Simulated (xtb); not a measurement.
# One shape, several levels: doublet C2H8BGa+

Aim: a comparison of 3 runs (GFN2-xTB, GFN0-xTB, GFN1-xTB) of doublet C2H8BGa+. 

The results are computed with xtb 6.7.1.

10 further runs of the same task are left out: 10 set aside as unsound or not needed.

## 1. Starting point

C2H8BGa+ has 12 atoms, charge +1, and is taken as a doublet. As SMILES of the parent species, `C[B](C)[GaH2]`. Geometry: a GFN2-xTB relaxation, a rough one for these elements and not checked as a minimum. That shape belongs to the parent species and isn't relaxed for this state.

Bond lengths: C1–B2 1.566 Å, B2–C3 1.567 Å, B2–Ga4 2.118 Å, C1–H5 1.093 Å, C1–H6 1.095 Å, C1–H7 1.089 Å, C3–H8 1.094 Å, C3–H9 1.095 Å, C3–H10 1.089 Å, Ga4–H11 1.618 Å, Ga4–H12 1.618 Å. Some angles: C1–B2–C3 123.0°, C1–B2–Ga4 118.7°, C3–B2–Ga4 118.3°, B2–C1–H5 112.5°, B2–C1–H6 107.3°, B2–C1–H7 115.7°, B2–C3–H8 112.2°, B2–C3–H9 107.6°, B2–C3–H10 115.8°, B2–Ga4–H11 126.7°.

## 2. Energy and forces at GFN2-xTB (run 1)

File coord:

```
$coord
     -0.110681259119      2.701136728018     -1.447662492292  c
      0.104577443737      0.162705419330      0.059016146872  b
      1.730800157545     -0.120677910319      2.516434896597  c
     -1.902803029408     -3.036544217877     -1.267571592615  ga
     -0.311502454383      2.398648267249     -3.481895973668  h
     -1.864422691817      3.624381323465     -0.851869639720  h
      1.406749921694      4.055900284023     -1.134005750127  h
      0.843913892735     -1.374908036494      3.899109707463  h
      3.500623159563     -1.054977403595      1.989824917447  h
      2.241517539986      1.636654002016      3.459446027307  h
     -3.326522691701     -3.315070951386     -3.959297484532  h
     -2.312249988831     -5.677247504429      0.218490134529  h
$end
```

Launch:

```
xtb coord --grad --json --chrg 1 --uhf 1 | tee coord.out
```

What it wrote:

```text
* xtb version 6.7.1
[...]
          :  # basis functions                  30          :
[...]
          :  # electrons                        21          :
[...]
          :  Hamiltonian                  GFN2-xTB          :
[...]
          :  net charge                          1          :
          :  unpaired electrons                  1          :
[...]
   *** convergence criteria satisfied after 14 iterations ***
[...]
         ::                     SUMMARY                     ::
         :::::::::::::::::::::::::::::::::::::::::::::::::::::
         :: total energy             -10.254171031278 Eh    ::
         :: gradient norm              0.061188119004 Eh/a0 ::
         :: HOMO-LUMO gap              2.312956854858 eV    ::
         ::.................................................::
         :: SCC energy               -10.387477659870 Eh    ::
         :: -> isotropic ES            0.119869355171 Eh    ::
         :: -> anisotropic ES         -0.011309374093 Eh    ::
         :: -> anisotropic XC          0.004369403356 Eh    ::
         :: -> dispersion             -0.004651259729 Eh    ::
         :: repulsion energy           0.133306628592 Eh    ::
         :: add. restraining           0.000000000000 Eh    ::
         :: total charge               1.000000000000 e     ::
         :::::::::::::::::::::::::::::::::::::::::::::::::::::
[...]
        11        1.0000           -0.5617647             -15.2864 (HOMO)
        12                         -0.4767651             -12.9734 (LUMO)
[...]
     #   Z          covCN         q      C6AA      α(0)
     1   6 c        3.675    -0.206    24.838     7.141
     2   5 b        2.705     0.282    17.283     6.974
     3   6 c        3.675    -0.206    24.840     7.142
     4  31 ga       2.668     0.365   209.548    32.463
     5   1 h        0.924     0.122     1.601     1.978
     6   1 h        0.924     0.140     1.465     1.893
     7   1 h        0.925     0.134     1.506     1.919
     8   1 h        0.924     0.123     1.589     1.972
     9   1 h        0.924     0.139     1.471     1.897
    10   1 h        0.925     0.133     1.510     1.922
    11   1 h        0.880    -0.012     3.294     2.841
    12   1 h        0.881    -0.013     3.303     2.845
[...]
     #   Z sym  total        # sym  WBO       # sym  WBO       # sym  WBO
 ---------------------------------------------------------------------------
     1   6 c    3.983 --     2 b    1.140     7 h    0.919     5 h    0.917
                             6 h    0.881
     2   5 b    3.188 --     1 c    1.140     3 c    1.140     4 ga   0.509
     3   6 c    3.983 --     2 b    1.140    10 h    0.920     8 h    0.914
                             9 h    0.882
     4  31 ga   2.211 --    11 h    0.717    12 h    0.717     2 b    0.509
     5   1 h    0.985 --     1 c    0.917
     6   1 h    0.981 --     1 c    0.881
     7   1 h    0.977 --     1 c    0.919
     8   1 h    0.985 --     3 c    0.914
     9   1 h    0.981 --     3 c    0.882
    10   1 h    0.977 --     3 c    0.920
    11   1 h    0.979 --     4 ga   0.717    12 h    0.167
[...]
molecular dipole:
                 x           y           z       tot (Debye)
 q only:       -0.149      -0.235      -0.097
   full:       -0.142      -0.224      -0.092       0.712
molecular quadrupole (traceless):
[...]
          | TOTAL ENERGY              -10.254171031278 Eh   |
          | GRADIENT NORM               0.061188119004 Eh/α |
          | HOMO-LUMO GAP               2.312956854858 eV   |
           -------------------------------------------------
[...]
```

Standard error:

```text
normal termination of xtb
```

It took 0.025 s on 1 thread of Intel Xeon 6975P-C (Granite Rapids), shared host.

## 3. Energy and gradient at GFN0-xTB (run 2)

File detailed.inp:

```
$chrg 1
$spin 1
$end
```

File geom.xyz:

```xyz
12
start
C     -0.058570     1.429380    -0.766070
B      0.055340     0.086100     0.031230
C      0.915900    -0.063860     1.331640
Ga    -1.006920    -1.606870    -0.670770
H     -0.164840     1.269310    -1.842540
H     -0.986610     1.917940    -0.450790
H      0.744420     2.146290    -0.600090
H      0.446580    -0.727570     2.063320
H      1.852450    -0.558270     1.052970
H      1.186160     0.866080     1.830660
H     -1.760320    -1.754260    -2.095170
H     -1.223590    -3.004270     0.115620
```

Launch:

```
xtb geom.xyz --json -I detailed.inp --gfn 0 --grad > run.log 2> xtb.err
```

What it wrote (excerpt; [...] marks lines left out):

```text
* xtb version 6.7.1
[...]
          :  # basis functions                  38          :
[...]
          :  # electrons                        21          :
[...]
 Zeroth order Hamiltonian       ...        0 min,  0.000 sec ( 10.037%)
[...]
         ::                     SUMMARY                     ::
         :::::::::::::::::::::::::::::::::::::::::::::::::::::
         :: total energy              -9.548364443248 Eh    ::
         :: gradient norm              0.043337907528 Eh/a0 ::
         :: HOMO-LUMO gap              3.001529495816 eV    ::
         ::.................................................::
         :: H0 energy                -10.960379112988 Eh    ::
         :: repulsion energy           0.148721279949 Eh    ::
         :: electrostat energy         1.290643612507 Eh    ::
         :: -> Gsolv                   0.000000000000 Eh    ::
         ::    -> Gsasa                0.000000000000 Eh    ::
         ::    -> Gshift               0.000000000000 Eh    ::
         :: dispersion energy         -0.002217027274 Eh    ::
         :: short-range corr.         -0.025133195442 Eh    ::
         :: add. restraining           0.000000000000 Eh    ::
         :: total charge               1.000000000000 e     ::
         :::::::::::::::::::::::::::::::::::::::::::::::::::::
[...]
        11        1.0000           -0.3723301             -10.1316 (HOMO)
        12                         -0.2620259              -7.1301 (LUMO)
[...]
          | TOTAL ENERGY               -9.548364443248 Eh   |
          | GRADIENT NORM               0.043337907528 Eh/α |
          | HOMO-LUMO GAP               3.001529495816 eV   |
           -------------------------------------------------
[...]
```

Standard error:

```text
normal termination of xtb
```

It took 0.025 s on 1 thread of Intel Xeon 6975P-C (Granite Rapids), shared host.

## 4. Energy and gradient at GFN1-xTB (run 3)

coord is that of step 2.

Launch:

```
xtb coord --grad --gfn 1 --chrg 1 --uhf 1 | tee xtb.out
```

What it wrote:

```text
* xtb version 6.7.1
[...]
          :  # basis functions                  38          :
[...]
          :  # electrons                        21          :
[...]
          :  Hamiltonian                  GFN1-xTB          :
[...]
          :  net charge                          1          :
          :  unpaired electrons                  1          :
[...]
   *** convergence criteria satisfied after 11 iterations ***
[...]
         ::                     SUMMARY                     ::
         :::::::::::::::::::::::::::::::::::::::::::::::::::::
         :: total energy             -10.770256910521 Eh    ::
         :: gradient norm              0.065430043174 Eh/a0 ::
         :: HOMO-LUMO gap              2.749190743876 eV    ::
         ::.................................................::
         :: SCC energy               -10.910487479861 Eh    ::
         :: -> electrostatic           0.098038458877 Eh    ::
         :: repulsion energy           0.143599727864 Eh    ::
         :: dispersion energy         -0.003369158525 Eh    ::
         :: halogen bond corr.         0.000000000000 Eh    ::
         :: add. restraining           0.000000000000 Eh    ::
         :: total charge               1.000000000000 e     ::
         :::::::::::::::::::::::::::::::::::::::::::::::::::::
[...]
        11        1.0000           -0.5919504             -16.1078 (HOMO)
        12                         -0.4909195             -13.3586 (LUMO)
[...]
     #   Z sym  total        # sym  WBO       # sym  WBO       # sym  WBO
 ---------------------------------------------------------------------------
     1   6 c    3.984 --     2 b    1.073     5 h    0.941     7 h    0.933
                             6 h    0.913
     2   5 b    2.991 --     1 c    1.073     3 c    1.072     4 ga   0.569
     3   6 c    3.984 --     2 b    1.072     8 h    0.939    10 h    0.934
                             9 h    0.914
     4  31 ga   2.435 --    12 h    0.821    11 h    0.821     2 b    0.569
     5   1 h    0.994 --     1 c    0.941
     6   1 h    0.989 --     1 c    0.913
     7   1 h    0.984 --     1 c    0.933
     8   1 h    0.994 --     3 c    0.939
     9   1 h    0.989 --     3 c    0.914
    10   1 h    0.984 --     3 c    0.934
    11   1 h    0.986 --     4 ga   0.821
[...]
          | TOTAL ENERGY              -10.770256910521 Eh   |
          | GRADIENT NORM               0.065430043174 Eh/α |
          | HOMO-LUMO GAP               2.749190743876 eV   |
           -------------------------------------------------
[...]
```

Standard error:

```text
normal termination of xtb
```

Wall time 0.029 s (1 thread of Intel Xeon 6975P-C (Granite Rapids), shared host).

## 5. All runs side by side

```csv
run,level,energy (Eh),HOMO energy (eV),LUMO energy (eV),dispersion energy (kJ/mol),wall time
1,GFN2-xTB,-10.254171,-15.29,-12.97,-12.21,0.025 s
2,GFN0-xTB,-9.548364,-10.13,-7.13,-5.82,0.025 s
3,GFN1-xTB,-10.770257,-16.11,-13.36,-8.85,0.029 s
```

## 6. Results

```
                          quantity         value
               run 3: total energy  -10.77026 Eh
run 3: HOMO energy (partly filled)     -16.11 eV
                run 3: LUMO energy     -13.36 eV
          run 3: dispersion energy  -8.85 kJ/mol
   run 3: largest force on an atom    2.066 eV/Å
```

In words: Force-field and semi-empirical energies have zeros of their own, so their totals don't compare. All runs together took 0.079 s, the longest 0.029 s.
